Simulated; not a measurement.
# NiF: one geometry, two states

Aim: solve NiF (a borrowed structure type, volume estimated) from each of its saved states, at one geometry and mesh, and see which is lowest and how they differ.

All numbers below are computed with an electronic-structure code (DFT, r2SCAN, plane waves, PAW).

### Step 1. The system as given

Symmetry: F-43m, No. 216, cubic system. Conventional cell: a = 4.121 Å, b = 4.121 Å, c = 4.121 Å, α = 90.00°, β = 90.00°, γ = 90.00°. Ni (site symmetry -43m) is surrounded by 4 F at 1.78 Å. F (site symmetry -43m) has 4 Ni at 1.78 Å as nearest neighbours.

The coordinates stand in the input below.

The states: A, Ni1 up, Ni2 up (collinear spin); B, Ni1 up, Ni2 down (collinear spin). Each run reads its own saved solution as saved_state.

### Step 2. Run from state A

input.yaml

```yaml
crystal:
  lattice:
    - [0.0, 2.06059553, 2.06059553]
    - [4.12119106, 0.0, 4.12119106]
    - [2.06059553, 2.06059553, 0.0]
  atoms:
    - { symbol: Ni, position: [0.0, 0.0, 0.0] }
    - { symbol: Ni, position: [0.0, 0.5, 0.0] }
    - { symbol: F, position: [0.25, 0.125, 0.25] }
    - { symbol: F, position: [0.25, 0.625, 0.25] }
  symmetry: { detect: false, time_reversal: true }
kpoints:
  mp_grid: { grid: [8, 4, 8], shift: [0, 0, 0] }
  band_path:
    path:
      - [0.0, 0.0, 0.0]
      - [0.5, 0.0, 0.5]
      - [0.625, 0.5, 0.625]
      - [0.375, 0.75, 0.75]
      - [0.0, 0.0, 0.0]
      - [0.5, 1.0, 0.5]
      - [0.5, 0.5, 0.75]
      - [0.5, 0.0, 0.5]
    npoints: 8
magnetization:
  spin_polarized: true
scf:
  occupations: { method: gaussian, width: 0.0189 }
  lower_state_search: "off"
  max_iter: 200
hamiltonian:
  pseudopotentials: { kind: paw }
  xc: r2scan
basis:
  ecutwfc: 500
  fft_grid_basis: typed
output:
  forces: true
  stress: true
  eigenvalues: true
  bader: true
  populations: true
  elf: true
  write_potential: true
  volumetric_format: npy
  dos:
    e_range: [-12, 8]
    de: 0.05
    projected: { site_lists: { F: [F], Ni: [Ni] } }
checkpoint:
  read: saved_state
```

### Step 4. Run from state B

Changes to input.yaml since step 2:

```diff
@@ -6,4 +6,4 @@
   atoms:
-    - { symbol: Ni, position: [0.0, 0.0, 0.0] }
-    - { symbol: Ni, position: [0.0, 0.5, 0.0] }
+    - { symbol: Ni, position: [0.0, 0.0, 0.0], spin: 2.0 }
+    - { symbol: Ni, position: [0.0, 0.5, 0.0], spin: -2.0 }
     - { symbol: F, position: [0.25, 0.125, 0.25] }
@@ -13,13 +13,2 @@
   mp_grid: { grid: [8, 4, 8], shift: [0, 0, 0] }
-  band_path:
-    path:
-      - [0.0, 0.0, 0.0]
-      - [0.5, 0.0, 0.5]
-      - [0.625, 0.5, 0.625]
-      - [0.375, 0.75, 0.75]
-      - [0.0, 0.0, 0.0]
-      - [0.5, 1.0, 0.5]
-      - [0.5, 0.5, 0.75]
-      - [0.5, 0.0, 0.5]
-    npoints: 8
 magnetization:
```

(Steps that only read results are left out.)

What does the calculation give? Wanted: for each run, free energy; largest site moment; size of the net moment; gap; pressure; largest force.

**Answer**, as computed:

| state | free energy (meV/atom) | largest site moment (μB) | size of the net moment (μB/cell) | gap (eV) | pressure (GPa) | largest force (eV/Å) | SCF cycles |
| --- | --- | --- | --- | --- | --- | --- | --- |
| A | 0.0 | 1.08 | 2.21 | metal | 93.8 | 1.01 | 15 |
| B | 40.8 | 1.08 | 0.00 | metal | 95.5 | 0.49 | 33 |

What this shows: State A wins by 40.8 meV per atom over B. At the same volume their pressures differ by 1.7 GPa. Every run converged, so convergence alone does not show that a state is the lowest.

Limits of this run: a 3d oxide or halide that comes out metallic without a U or exact exchange, which may be an insulator in nature; the k mesh is coarse for a cell without a gap; atoms or cell far from equilibrium.

Time and hardware: of two timed runs behind this (inputs of 4 atoms), the shorter took 3.5 min of wall time and the longer 4.8 min, on one thread (processor not recorded). The program was a development build.
